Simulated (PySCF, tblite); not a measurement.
# C₅H₁₂BBrSi: geometry, infrared bands and NMR shifts

Wanted: the infrared bands and NMR shifts of C₅H₁₂BBrSi (`CB(C)/C=C(/Br)C[SiH3]`), by calculation.

The runs use tblite 0.8.0 and PySCF 2.14.0, with density-fitted response routines of our own; the level of theory stands in each step. All values are computed, except where a source is named. Atoms count from 0, in the outputs and in this text.

## Step 1: Starting geometry

20 atoms, charge 0, multiplicity 1; geometry from: force field or distance geometry start.

Bonds of the start (Å): C0–B1 1.60, B1–C2 1.58, B1–C3 1.57, C3–C4 1.34, C4–Br5 1.92, C4–C6 1.48, C6–Si7 1.90, C0–H8 1.11, C0–H9 1.14, C0–H10 1.10, C2–H11 1.10, C2–H12 1.14, C2–H13 1.11, C3–H14 1.08, C6–H15 1.13, C6–H16 1.08, Si7–H17 1.49, Si7–H18 1.47, Si7–H19 1.45.

## Step 2: Relaxing the molecule with GFN2-xTB

Job settings and geometry (Å):

```
{"job": {"kind": "relax", "xc": "GFN2-xTB", "basis": "xTB"}, "charge": 0, "multiplicity": 1}
C     -2.701000    -0.988000    -0.279500
B     -1.304900    -0.250000    -0.010000
C     -1.489200     1.256800     0.442600
C     -0.186000    -0.720100    -1.003100
C      1.092700    -0.843500    -0.631900
Br     2.291400    -1.438700    -2.014900
C      1.560100    -0.522500     0.735400
Si     2.819600     0.869700     0.475200
H     -2.621000    -1.765200    -1.062400
H     -3.418000    -0.209600    -0.692700
H     -3.103000    -1.375600     0.669500
H     -0.763900     1.600400     1.192900
H     -2.480200     1.347900     1.004100
H     -1.575600     1.957300    -0.413000
H     -0.478500    -0.961600    -2.011100
H      2.170100    -1.366400     1.181100
H      0.798900    -0.202800     1.438100
H      2.238300     1.745400    -0.583200
H      4.025800     0.285200    -0.137500
H      3.119400     1.592000     1.697600
```

The run is started by

```
$ OMP_NUM_THREADS=1 python probes_run.py task.json out
```

One launch serves the whole session: the jobs run in the order shown.

What it wrote:

```text
step      E/eV     max force
  0    -647.82686    2.419
  1    -648.09446    1.809
  2    -648.25755    1.112
  3    -648.34174    0.641
  4    -648.38970    0.499
  5    -648.41192    0.416
  6    -648.44298    0.357
  7    -648.46468    0.365
  8    -648.48665    0.338
  9    -648.50640    0.342
 10    -648.52493    0.331
 11    -648.53884    0.362
 12    -648.54886    0.263
 13    -648.55631    0.216
 14    -648.56294    0.207
 15    -648.56914    0.199
 16    -648.57478    0.199
 17    -648.57981    0.160
 18    -648.58375    0.146
 19    -648.58616    0.091
 20    -648.58743    0.079
 21    -648.58819    0.079
 22    -648.58891    0.086
 23    -648.58969    0.074
 24    -648.59040    0.062
 25    -648.59097    0.059
 26    -648.59154    0.076
 27    -648.59232    0.081
 28    -648.59333    0.090
 29    -648.59442    0.079
 30    -648.59539    0.075
 31    -648.59625    0.075
 32    -648.59703    0.070
 33    -648.59764    0.051
 34    -648.59803    0.040
 35    -648.59830    0.042
 36    -648.59857    0.042
 37    -648.59887    0.045
 38    -648.59916    0.037
 39    -648.59943    0.041
 40    -648.59972    0.044
 41    -648.60005    0.047
 42    -648.60037    0.035
 43    -648.60064    0.033
 44    -648.60087    0.032
 45    -648.60114    0.040
 46    -648.60145    0.055
 47    -648.60180    0.050
 48    -648.60215    0.048
 49    -648.60250    0.062
 50    -648.60287    0.055
 51    -648.60322    0.047
 52    -648.60353    0.042
 53    -648.60383    0.046
 54    -648.60418    0.059
 55    -648.60462    0.064
 56    -648.60520    0.068
 57    -648.60593    0.067
 58    -648.60676    0.069
 59    -648.60756    0.067
 60    -648.60822    0.062
 61    -648.60881    0.068
 62    -648.60947    0.082
 63    -648.61023    0.080
 64    -648.61093    0.056
 65    -648.61142    0.041
 66    -648.61171    0.055
 67    -648.61190    0.081
 68    -648.61222    0.057
 69    -648.61261    0.029
 70    -648.61280    0.028
 71    -648.61300    0.030
 72    -648.61320    0.034
 73    -648.61352    0.033
 74    -648.61390    0.044
 75    -648.61428    0.054
 76    -648.61461    0.053
 77    -648.61489    0.039
 78    -648.61510    0.028
 79    -648.61523    0.020
 80    -648.61531    0.018
 81    -648.61538    0.022
 82    -648.61545    0.022
 83    -648.61552    0.017
 84    -648.61557    0.015
 85    -648.61563    0.016
 86    -648.61569    0.020
 87    -648.61574    0.016
 88    -648.61579    0.016
 89    -648.61583    0.017
 90    -648.61589    0.019
 91    -648.61599    0.028
 92    -648.61614    0.029
 93    -648.61628    0.022
 94    -648.61638    0.021
 95    -648.61646    0.021
 96    -648.61652    0.018
 97    -648.61657    0.016
 98    -648.61660    0.015
 99    -648.61664    0.016
100    -648.61671    0.023
101    -648.61679    0.026
102    -648.61687    0.020
103    -648.61692    0.022
104    -648.61695    0.015
105    -648.61698    0.017
106    -648.61707    0.023
107    -648.61716    0.023
108    -648.61725    0.025
109    -648.61731    0.021
110    -648.61738    0.017
111    -648.61751    0.030
112    -648.61768    0.034
113    -648.61784    0.029
114    -648.61796    0.024
115    -648.61806    0.025
116    -648.61821    0.038
117    -648.61842    0.050
118    -648.61859    0.064
119    -648.61883    0.049
120    -648.61905    0.033
121    -648.61930    0.040
122    -648.61965    0.046
123    -648.62007    0.050
124    -648.61967    0.148
125    -648.62043    0.061
126    -648.62061    0.025
127    -648.62076    0.022
128    -648.62125    0.076
129    -648.62157    0.034
130    -648.62187    0.031
131    -648.62227    0.033
132    -648.62268    0.049
133    -648.62316    0.061
134    -648.62370    0.060
135    -648.62421    0.070
136    -648.62436    0.114
137    -648.62487    0.092
138    -648.62530    0.037
139    -648.62567    0.049
140    -648.62586    0.039
141    -648.62597    0.021
142    -648.62603    0.026
143    -648.62609    0.018
144    -648.62616    0.019
145    -648.62624    0.027
146    -648.62629    0.024
147    -648.62634    0.022
148    -648.62639    0.022
149    -648.62647    0.025
150    -648.62656    0.029
151    -648.62669    0.027
152    -648.62684    0.020
153    -648.62696    0.019
154    -648.62703    0.020
155    -648.62708    0.027
156    -648.62716    0.022
157    -648.62731    0.026
158    -648.62745    0.021
159    -648.62757    0.021
160    -648.62770    0.023
161    -648.62786    0.027
162    -648.62806    0.029
163    -648.62830    0.040
164    -648.62810    0.077
165    -648.62866    0.041
166    -648.62880    0.040
167    -648.62911    0.028
168    -648.62922    0.020
169    -648.62930    0.028
170    -648.62942    0.032
171    -648.62949    0.029
172    -648.62960    0.022
173    -648.62974    0.019
174    -648.62984    0.022
175    -648.62995    0.034
176    -648.63005    0.034
177    -648.63015    0.036
178    -648.63025    0.026
179    -648.63039    0.037
180    -648.63062    0.045
181    -648.63098    0.048
182    -648.63140    0.041
183    -648.63185    0.043
184    -648.63227    0.060
185    -648.63041    0.224
186    -648.63311    0.067
187    -648.63352    0.051
188    -648.63435    0.053
189    -648.63505    0.064
190    -648.63581    0.064
191    -648.63653    0.067
192    -648.63457    0.231
193    -648.63733    0.040
194    -648.63764    0.037
195    -648.63824    0.058
196    -648.63842    0.033
197    -648.63861    0.024
198    -648.63874    0.023
199    -648.63884    0.021
200    -648.63895    0.025
201    -648.63907    0.026
202    -648.63917    0.029
203    -648.63928    0.037
204    -648.63939    0.035
205    -648.63949    0.025
206    -648.63957    0.019
207    -648.63966    0.021
208    -648.63976    0.025
209    -648.63989    0.028
210    -648.64004    0.029
211    -648.64015    0.035
212    -648.64029    0.036
213    -648.64045    0.045
214    -648.64073    0.056
215    -648.64101    0.059
216    -648.64129    0.041
217    -648.64150    0.068
218    -648.64175    0.044
219    -648.64207    0.038
220    -648.64269    0.108
221    -648.64297    0.047
222    -648.64336    0.042
223    -648.64355    0.172
224    -648.64436    0.038
225    -648.64471    0.032
226    -648.64408    0.233
227    -648.64553    0.031
228    -648.64584    0.029
229    -648.64629    0.103
230    -648.64663    0.036
231    -648.64688    0.030
232    -648.64746    0.036
233    -648.64771    0.041
234    -648.64792    0.033
235    -648.64816    0.028
236    -648.64829    0.020
237    -648.64844    0.030
238    -648.64858    0.027
239    -648.64867    0.021
240    -648.64877    0.019
241    -648.64888    0.018
242    -648.64898    0.020
243    -648.64906    0.019
244    -648.64912    0.025
245    -648.64908    0.046
246    -648.64919    0.013
247    -648.64921    0.013
248    -648.64925    0.010
249    -648.64926    0.011
250    -648.64927    0.009
```

Step by step: (not every step is listed)

```tsv
step	energy from step 0 (eV)	largest force (eV/Å)
0	0.0000	2.4185
1	-0.2676	1.8090
2	-0.4307	1.1117
3	-0.5149	0.6406
4	-0.5628	0.4990
5	-0.5851	0.4159
6	-0.6161	0.3573
7	-0.6378	0.3654
8	-0.6598	0.3383
31	-0.7694	0.0754
54	-0.7773	0.0594
77	-0.7880	0.0390
100	-0.7899	0.0233
123	-0.7932	0.0499
146	-0.7994	0.0239
169	-0.8024	0.0277
192	-0.8077	0.2308
215	-0.8142	0.0594
238	-0.8217	0.0268
245	-0.8222	0.0455
246	-0.8223	0.0134
247	-0.8224	0.0130
248	-0.8224	0.0103
249	-0.8224	0.0109
250	-0.8224	0.0094
```

Close pairs (by a distance rule), those that changed most:

```tsv
bond	before (Å)	after (Å)	change (Å)
C2–H12	1.143	1.091	-0.051
C0–H9	1.136	1.088	-0.048
C6–H15	1.133	1.091	-0.041
Si7–H17	1.492	1.463	-0.028
C6–Si7	1.895	1.922	+0.027
C0–B1	1.602	1.580	-0.022
C2–H13	1.109	1.088	-0.021
B1–C3	1.568	1.549	-0.019
```

The final coordinates are the input of the step that follows.

## Step 3: Infrared spectrum with GFN2-xTB

Job settings and geometry (Å):

```
{"job": {"kind": "ir", "xc": "GFN2-xTB", "basis": "xTB"}, "charge": 0, "multiplicity": 1}
C     -2.854867    -0.738148    -0.665181
B     -1.418234    -0.210379    -0.273822
C     -1.301665     1.127934     0.558222
C     -0.207931    -1.019113    -0.803417
C      1.039012    -1.075018    -0.332809
Br     2.337381    -2.172055    -1.265445
C      1.625337    -0.389918     0.832551
Si     2.714193     1.091931     0.273618
H     -3.145800    -0.274215    -1.608950
H     -3.623008    -0.468923     0.056392
H     -2.900106    -1.813276    -0.824023
H     -0.400686     1.703584     0.357245
H     -1.297998     0.895589     1.624566
H     -2.159243     1.778848     0.398165
H     -0.416118    -1.641341    -1.668176
H      2.257089    -1.079732     1.394707
H      0.831434    -0.051394     1.494203
H      2.004271     1.830802    -0.771270
H      3.987740     0.591083    -0.237840
H      2.924050     1.924419     1.458226
```

What it wrote:

```text
mode    cm-1     km/mol
  1      26.7      1.18
  2      65.2      0.21
  3      78.4      0.93
  4      82.1      0.55
  5     118.8      0.13
  6     133.0      2.68
  7     163.9      0.27
  8     179.3      0.26
  9     221.4      0.96
 10     289.0      0.52
 11     336.1      0.51
 12     363.4      1.20
 13     374.8      1.46
 14     482.2      4.65
 15     524.9     27.20
 16     546.4     41.33
 17     607.2      3.18
 18     692.8     13.34
 19     721.3     25.08
 20     738.5     13.97
 21     760.2     80.75
 22     784.3    381.04
 23     788.2    193.02
 24     815.7    176.70
 25     839.0     63.22
 26     865.1     14.82
 27     873.9     53.73
 28     889.6     59.49
 29    1026.6     34.29
 30    1107.5     51.87
 31    1143.2    146.04
 32    1181.0    156.96
 33    1205.4    193.62
 34    1316.9    100.24
 35    1383.5     34.26
 36    1389.6     15.81
 37    1448.5      9.98
 38    1484.2      1.10
 39    1492.5      4.27
 40    1497.2      1.87
 41    1503.3      0.04
 42    1624.7    424.99
 43    2272.9    179.26
 44    2277.1    403.03
 45    2298.3    216.25
 46    2973.0     29.95
 47    2983.5     13.13
 48    2990.5     29.71
 49    3022.7     29.45
 50    3024.4      3.83
 51    3028.0     21.05
 52    3029.1     13.47
 53    3031.9     75.78
 54    3034.8     28.24
```

The strongest bands and the atoms that carry them (share of the mass-weighted mode):

```tsv
cm⁻¹	km/mol	atoms
784	381.0	H18 37 %, H17 32 %, H19 21 %
788	193.0	H18 50 %, H17 26 %, H19 16 %
816	176.7	H16 25 %, H15 23 %, C6 23 %
1205	193.6	B1 39 %, H16 16 %, C6 12 %
1625	425.0	C4 53 %, C3 43 %
2273	179.3	H17 81 %, H19 17 %
2277	403.0	H19 80 %, H17 16 %
2298	216.2	H18 97 %
```

## Step 4: Shielding tensors: PBE0/pcSseg-1

The job, as its differences from that of step 3:

```diff
@@ -1,2 +1,2 @@
-{"job": {"kind": "ir", "xc": "GFN2-xTB", "basis": "xTB"}, "charge": 0, "multiplicity": 1}
+{"job": {"kind": "nmr", "xc": "PBE0", "basis": "pcSseg-1"}, "charge": 0, "multiplicity": 1}
 C     -2.854867    -0.738148    -0.665181
```

Method: GIAO PBE0/pcSseg-1 NMR shielding, non-relativistic, gas phase.

What it wrote:

```text
coarse grid: 74488 points
cycle   1  E = -3085.1364796949  dE = -6.044e-01  |g| = 8.799e-01  |ddm| = 4.040e+00
cycle   2  E = -3085.0642678938  dE =  7.221e-02  |g| = 8.473e-01  |ddm| = 1.184e+00
cycle   3  E = -3085.2050374970  dE = -1.408e-01  |g| = 3.011e-01  |ddm| = 1.006e+00
cycle   4  E = -3085.2277590283  dE = -2.272e-02  |g| = 9.312e-02  |ddm| = 3.516e-01
cycle   5  E = -3085.2298014545  dE = -2.042e-03  |g| = 1.732e-02  |ddm| = 9.763e-02
cycle   6  E = -3085.2298853719  dE = -8.392e-05  |g| = 6.545e-03  |ddm| = 2.997e-02
cycle   7  E = -3085.2298967244  dE = -1.135e-05  |g| = 1.445e-03  |ddm| = 8.190e-03
cycle   8  E = -3085.2298971586  dE = -4.342e-07  |g| = 4.258e-04  |ddm| = 1.790e-03
final grid: 156712 points
cycle   9  E = -3085.2299041829  dE = -4.438e-08  |g| = 5.446e-04  |ddm| = 2.588e-03
cycle  10  E = -3085.2299040851  dE =  9.786e-08  |g| = 8.212e-04  |ddm| = 1.321e-03
cycle  11  E = -3085.2299042584  dE = -1.733e-07  |g| = 1.310e-04  |ddm| = 8.519e-04
cycle  12  E = -3085.2299042626  dE = -4.231e-09  |g| = 1.770e-05  |ddm| = 1.269e-04
cycle  13  E = -3085.2299042627  dE = -8.276e-11  |g| = 5.120e-06  |ddm| = 2.539e-05
converged SCF energy = -3085.2299042627

GIAO shielding tensors (ppm)
atom      isotropic    diamagn.    paramagn.     s11        s22        s33       span
  0 C      169.727     252.567     -82.839    152.572    169.765    186.845     34.273
  1 B       26.299     188.879    -162.581    -39.046     -1.547    119.489    158.535
  2 C      172.867     255.290     -82.423    157.545    175.537    185.520     27.975
  3 C       43.815     255.920    -212.105    -54.664     58.777    127.331    181.995
  4 C       12.225     257.183    -244.958    -87.101     32.071     91.706    178.807
  5 Br    1791.657    3123.292   -1331.635   1181.490   1401.017   2792.464   1610.974
  6 C      156.269     252.445     -96.175    136.658    143.949    188.201     51.542
  7 Si     411.737     879.103    -467.365    372.969    404.474    457.769     84.800
  8 H       30.978      29.415       1.563     27.542     28.920     36.471      8.929
  9 H       30.714      29.922       0.793     26.867     29.967     35.310      8.443
 10 H       30.757      30.443       0.314     26.588     30.120     35.565      8.977
 11 H       30.736      34.544      -3.808     25.366     30.681     36.160     10.793
 12 H       31.087      31.979      -0.892     26.666     30.686     35.910      9.244
 13 H       30.555      31.230      -0.675     26.318     29.406     35.942      9.625
 14 H       24.868      32.557      -7.689     20.500     21.556     32.548     12.048
 15 H       29.381      30.087      -0.706     25.027     29.550     33.566      8.539
 16 H       29.038      34.324      -5.286     24.476     27.838     34.800     10.323
 17 H       27.775      29.243      -1.468     24.766     26.808     31.751      6.984
 18 H       27.271      28.650      -1.379     23.093     27.127     31.593      8.501
 19 H       27.669      28.555      -0.885     24.442     25.152     33.414      8.972
```

It took 55 s on 1 thread of Arm Neoverse V1, shared host; peak memory 0.96 GiB.

The references, computed at this level on geometries of the same kind, shield at (ppm): 1H TMS 31.72, 13C TMS 186.9, 29Si TMS 349.2, 11B BF3·OEt2 100.1, 79Br HBr 2622. Their shielding less the atom's gives the shift. The references are single molecules in the gas phase. Atoms listed in one row are averaged.

```tsv
atoms	environment	σ (ppm)	δ (ppm)	δ scaled to CDCl3
C4	fully substituted alkene carbon	12.2	174.7	153.7
C3	alkene CH	43.8	143.1	137.8
C6	allylic sp3 CH2 bonded to Si	156.3	30.7	28.0
C0, C2	methyl carbon bonded to B	171.3	15.6	13.3
H14	hydrogen on an alkene CH	24.87	6.85	6.56
H17, H18, H19	hydrogen on a silicon bonded to C	27.57	4.15	–
H15, H16	hydrogen on an allylic sp3 CH2 bonded to Si	29.21	2.51	2.47
H8, H9, H10, H11, H12, H13	hydrogen on a methyl carbon bonded to B	30.80	0.91	0.97
B1	boron bonded to 3 C	26.3	73.8	–
Br5	bromine bonded to C	1792	830	–
Si7	silicon bonded to C, 3 H	411.7	-62.6	–
```

The scaled column applies a straight-line fit of computed shieldings to shifts measured in CDCl3, with any fitted terms for Cl, Br or S neighbours (root-mean-square error 0.16 ppm for H, 1.9 ppm for C).

Charges from the same density, by scheme (e):

```tsv
atoms	Mulliken	IAO	Hirshfeld	ESP fit
C0, C2	-0.53	-0.57	-0.19	-0.76
B1	0.47	0.30	0.20	0.81
C3	-0.17	-0.31	-0.15	-0.41
C4	-0.28	0.03	0.04	-0.07
Br5	-0.11	-0.04	-0.02	-0.04
C6	-0.40	-0.53	-0.16	-0.31
Si7	0.50	0.61	0.32	0.35
```

Mayer bond orders: C0–B1 1.04, B1–C2 1.05, B1–C3 0.99, C3–C4 1.79, C4–Br5 1.06, C4–C6 1.03, C6–Si7 0.85.

## Step 5: What came out

```
                                                               quantity                         value
                              strongest single infrared mode (GFN2-xTB)         1625 cm⁻¹, 425 km/mol
                                           zero-point energy (GFN2-xTB)                 94.5 kcal/mol
13C shifts against TMS (PBE0/pcSseg-1, means over atoms taken as alike)  174.7, 143.1, 30.7, 15.6 ppm
 1H shifts against TMS (PBE0/pcSseg-1, means over atoms taken as alike)    6.85, 4.15, 2.51, 0.91 ppm
                            11B shifts against BF3·OEt2 (PBE0/pcSseg-1)                      73.8 ppm
                                79Br shifts against HBr (PBE0/pcSseg-1)                       830 ppm
                                29Si shifts against TMS (PBE0/pcSseg-1)                     -62.6 ppm
```

Relaxing lowered the energy by 0.822 eV in 250 steps; the close pair that moved most is C2–H12, from 1.143 to 1.091 Å. All 54 modes are real, so the xTB geometry is a minimum. The strongest single mode, at 1625 cm⁻¹, moves mainly C4 and C3. Unscaled tight-binding wavenumbers are off by several per cent, some by more. Its intensities can rank the bands wrongly. C4 stands next to heavy halogen, whose spin-orbit shielding this run leaves out, so the computed shift lies too far downfield, most of all for carbon beside Br or I. The most deshielded hydrogen is H14 (hydrogen on an alkene CH), at 6.85 ppm: olefinic region. At PBE0/pcSseg-1: The largest span, 1611 ppm, is at Br5, where the paramagnetic term is -1332 ppm. Spin-orbit coupling is left out, which matters for shieldings and couplings at and beside the heavy atoms.
